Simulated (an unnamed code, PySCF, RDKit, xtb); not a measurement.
**C2HFIn: from the formula to a structure**

Given the formula C2HFIn (odd number of electrons) and nothing else, which arrangement of the atoms is the most stable in the gas at 298.15 K, and what are its properties?

Plan: many cheap relaxations first (GFN2-xTB), then density-functional screening, relaxation at PBE0-D3(BJ)/def2-SVP, vibrations and a final energy. The numbers are computed, not measured.

8 further runs of the same task are left out: 8 set aside as unsound or not needed.

## 1. Candidates

All bonding patterns within simple valence rules are listed by program: one Lewis structure each, at most two rings and one unusual centre or charged pair. O–O, O–halogen and N–halogen bonds and N–N–N chains are not drawn. That gives 14 candidates.

```csv
label,SMILES,spin
c087,[C]#[C][InH][F],doublet
c089,F/[C]=[CH]/[In],doublet
c159,F[C]1=[C][InH]1,doublet
c280,[C]=[CH][In][F],doublet
c312,FC#[C][InH],doublet
c333,F/C=[C]/[In],doublet
c338,[CH]=[C](F)[In],doublet
c349,[C]=[C](F)[InH],doublet
c444,F/[C]=[CH]\[In],doublet
c464,[F][In]1[C]=[CH]1,doublet
c564,F/C=[C]\[In],doublet
c593,F[C@@H]1[C][In]1,doublet
c714,F[C]1=[CH][In]1,doublet
c817,C#[C][In][F],doublet
```

Candidates are built by distance geometry, with a force field where one applies, in up to four conformers (letters a to d). 5 starts with atoms placed at random are added, to find patterns that the rules miss.

Q: Predict the outcome of this search (final energies at CCSD(T)/def2-SVP + MP2/def2-TZVPP - MP2/def2-SVP).

| quantity | value |
| --- | --- |
| lowest structure found | C#[C][In][F], doublet, Cs |
| next finalist | F/[C]=[CH]\[In], doublet, 22.7 kcal/mol higher in G |
| share at equilibrium, among the finalists | 100.0 % |
| harmonic wavenumbers, lowest and highest (PBE0-D3(BJ)/def2-SVP) | 88 and 3465 cm⁻¹ |
| rotational constants, same geometry | 0.422, 0.0774, 0.0654 cm⁻¹ |
| dipole moment (PBE0/def2-TZVPD) | 3.11 D |
| HOMO energy (highest over α and β) (PBE0/def2-TZVPD) | -6.88 eV |
| LUMO energy (lowest over α and β) (PBE0/def2-TZVPD) | -3.90 eV |
| lowest excitation (TD-B3LYP/def2-SVPD) | 2.73 eV (f = 0.005) |
| strongest of the states computed, same level | 3.24 eV (f = 0.051) |
| vertical ionisation energy (to the singlet cation) | 8.98 eV |
| vertical electron affinity | 2.07 eV |
| vertical quartet less doublet | +4.38 eV |

The search ends on `C#[C][In][F]`. The margin of 22.7 kcal/mol over the next finalist is beyond the usual error of the last level; it says nothing of structures that weren't ranked. PBE0-D3(BJ)/def2-SVP, HF/def2-SVP and MP2/def2-SVP already put its bonding pattern lowest among the structures in one piece. Spin-orbit coupling, which matters for elements this heavy, is left out. The stability test raises a flag; for an open shell a flag towards a general spinor solution can be the free rotation of the spin. Lowest found is not proven lowest: the search is finite, and each finalist counts with one conformer.

One program was a development build of the unnamed code.
